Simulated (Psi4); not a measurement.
# GeH2ClF (SMILES [F][GeH2][Cl]) at MP2/cc-pV(T+d)Z (density fitting with def2-universal-jkfit, density fitting for correlation, sweep point 4)

Aim: the vertical electron affinity of GeH2ClF at MP2/cc-pV(T+d)Z (density fitting with def2-universal-jkfit, density fitting for correlation, sweep point 4), from 2 runs. 

The results are computed with Psi4 1.11.

## Step 1: Starting point

The species is GeH2ClF (5 atoms), meant as a singlet with charge 0. SMILES: `[F][GeH2][Cl]`. The shape is that of a PBE0-D4/def2-TZVP optimisation.

Bond lengths: F1–Ge2 1.730 Å, Ge2–Cl3 2.133 Å, Ge2–H4 1.528 Å, Ge2–H5 1.528 Å. Angles: F1–Ge2–Cl3 106.4°, F1–Ge2–H4 107.1°, F1–Ge2–H5 107.1°, Cl3–Ge2–H4 109.1°, Cl3–Ge2–H5 109.1°, H4–Ge2–H5 117.4°.

## Step 2: A single-point energy at MP2/cc-pV(T+d)Z (density fitting with def2-universal-jkfit, density fitting for correlation, sweep point 4)

File job.in:

```
memory 1.6 GB

molecule mol {
  F     -0.242000    -0.508000     1.588600
  Ge     0.139900    -0.089200    -0.045500
  Cl    -1.390300     1.244900    -0.698900
  H      0.067600    -1.375500    -0.867400
  H      1.474700     0.654200    -0.018300
  symmetry c1
}

set globals {
  basis           cc-pV(T+d)Z
  reference       rhf
  puream          true
  scf_type        df
  num_frozen_docc 15
  df_basis_scf    def2-universal-jkfit
}

energy('mp2')
print_variables()
```

Started as:

```
$ psi4 -n 1 job.in job.out
```

job.out, shortened:

```text
[...]
  Running in c1 symmetry.
[...]
  Nuclear repulsion =  281.182606757185397
[...]
  Multiplicity = 1
[...]
  Nalpha       = 30
  Nbeta        = 30
[...]
    Number of basis functions: 140
[...]
   @DF-RHF iter   1: -2634.76488238159072   -3.35942e+00   1.35983e-02 DIIS/ADIIS
[...]
   @DF-RHF iter  12: -2635.65114426219270   -5.91172e-12   3.08590e-09 DIIS
[...]
    Orbital Energies [Eh]
    ---------------------
    Doubly Occupied:
       1A   -405.300181     2A   -104.838993     3A    -52.204365
       4A    -46.292415     5A    -46.291888     6A    -46.291241
       7A    -26.272863     8A    -10.564957     9A     -8.031507
      10A     -8.030206    11A     -8.030144    12A     -7.253294
      13A     -5.230349    14A     -5.229144    15A     -5.227205
      16A     -1.719669    17A     -1.707988    18A     -1.703679
      19A     -1.701559    20A     -1.701265    21A     -1.546108
      22A     -1.099356    23A     -0.767824    24A     -0.649454
      25A     -0.645648    26A     -0.625295    27A     -0.530925
      28A     -0.519655    29A     -0.477282    30A     -0.461243
[...]
  @DF-RHF Final Energy: -2635.65114426219270
   => Energetics <=
    Nuclear Repulsion Energy =            281.1826067571853969
    One-Electron Energy =               -4231.7760960990435706
    Two-Electron Energy =                1314.9423450796653015
    Total Energy =                      -2635.6511442621927017
[...]
 Multipole Moments:
 ------------------------------------------------------------------------------------
     Multipole            Electronic (a.u.)      Nuclear  (a.u.)        Total (a.u.)
 ------------------------------------------------------------------------------------
 L = 1.  Multiply by 2.5417464519 to convert [e a0] to [Debye]
 Dipole X            :          2.0557012           -1.3410865            0.7146147
 Dipole Y            :         -1.6415032            1.4129620           -0.2285412
 Dipole Z            :          0.5178180           -1.1556266           -0.6378086
 Magnitude           :                                                    0.9847360
[...]
```

Run time: 5.4 s. Hardware: 1 thread of AMD EPYC 9R45 (Zen 5), shared host; peak memory 0.67 GiB.

## Step 3: The doublet anion, same level

File job.in:

```
memory 1600 MB

molecule {
  -1 2
  F     -0.242000    -0.508000     1.588600
  Ge     0.139900    -0.089200    -0.045500
  Cl    -1.390300     1.244900    -0.698900
  H      0.067600    -1.375500    -0.867400
  H      1.474700     0.654200    -0.018300
  symmetry c1
}

set basis cc-pV(T+d)Z
set reference uhf
set puream true
set scf_type df
set num_frozen_docc 15
set maxiter 100
set df_basis_scf def2-universal-jkfit

energy('mp2')
print_variables()
```

Started as:

```
$ psi4 -n 1 job.in job.out
```

job.out, shortened:

```text
[...]
  Running in c1 symmetry.
[...]
  Nuclear repulsion =  281.182606757185397
[...]
  Multiplicity = 2
[...]
  Nalpha       = 31
  Nbeta        = 30
[...]
    Number of basis functions: 140
[...]
   @DF-UHF iter   1: -2634.41291156236139   -3.00745e+00   1.44907e-02 DIIS/ADIIS
[...]
   @DF-UHF iter  25: -2635.56136113978891   -8.41283e-11   7.26785e-09 DIIS
[...]
   @S^2 Observed:                7.577654058E-01
[...]
    Orbital Energies [Eh]
    ---------------------
    Alpha Occupied:
       1A   -405.053389     2A   -104.626054     3A    -51.957886
       4A    -46.046398     5A    -46.045479     6A    -46.044901
       7A    -26.060101     8A    -10.354363     9A     -7.821243
      10A     -7.819321    11A     -7.819083    12A     -7.008973
      13A     -4.986781    14A     -4.985123    15A     -4.983196
      16A     -1.480351    17A     -1.462027    18A     -1.460658
      19A     -1.458457    20A     -1.455732    21A     -1.339553
      22A     -0.897591    23A     -0.555467    24A     -0.441539
      25A     -0.440702    26A     -0.423823    27A     -0.313952
      28A     -0.312867    29A     -0.281519    30A     -0.250952
      31A      0.072057
[...]
  @DF-UHF Final Energy: -2635.56136113978891
   => Energetics <=
    Nuclear Repulsion Energy =            281.1826067571853969
    One-Electron Energy =               -4245.3111709446420718
    Two-Electron Energy =                1328.5672030476675900
    Total Energy =                      -2635.5613611397889144
  UHF NO Occupations:
  HONO-2 :   29  A 1.9995325
  HONO-1 :   30  A 1.9972534
  HONO-0 :   31  A 1.0000000
  LUNO+0 :   32  A 0.0027466
  LUNO+1 :   33  A 0.0004675
[...]
 Multipole Moments:
 ------------------------------------------------------------------------------------
     Multipole            Electronic (a.u.)      Nuclear  (a.u.)        Total (a.u.)
 ------------------------------------------------------------------------------------
 L = 1.  Multiply by 2.5417464519 to convert [e a0] to [Debye]
 Dipole X            :          1.1575576           -1.3410865           -0.1835289
 Dipole Y            :         -1.2904274            1.4129620            0.1225346
 Dipole Z            :          1.1670340           -1.1556266            0.0114074
 Magnitude           :                                                    0.2209699
[...]
```

Wall time 7.5 s (1 thread of AMD EPYC 9R45 (Zen 5), shared host); peak memory 0.67 GiB.

## Step 4: What came out

At MP2/cc-pV(T+d)Z (density fitting with def2-universal-jkfit, density fitting for correlation, sweep point 4), 15 core orbitals frozen:

```
                                                                 quantity           value
                                            singlet GeH2ClF: total energy  -2636.28953 Eh
                     singlet GeH2ClF: HOMO energy (Hartree–Fock orbitals)       -12.55 eV
                     singlet GeH2ClF: LUMO energy (Hartree–Fock orbitals)         2.87 eV
                   singlet GeH2ClF: HOMO–LUMO gap (Hartree–Fock orbitals)        15.42 eV
            singlet GeH2ClF: correlation energy (15 core orbitals frozen)      -638.4 mEh
                                              doublet anion: total energy  -2636.22011 Eh
doublet anion: HOMO energy (Hartree–Fock orbitals) (highest over α and β)         1.96 eV
 doublet anion: LUMO energy (Hartree–Fock orbitals) (lowest over α and β)         8.26 eV
              doublet anion: correlation energy (15 core orbitals frozen)      -658.7 mEh
                         doublet anion: ⟨S²⟩ of the reference determinant           0.758
                        vertical electron affinity (to the doublet anion)       -1.889 eV
```

What this shows: The anion lies 1.89 eV (44 kcal/mol) above the neutral: the electron isn't bound at this level, and such a value depends on the basis. The HOMO (doublet anion) lies at positive energy, 1.96 eV: the electron is unbound at this level or held by a compact basis; values depend on the basis.
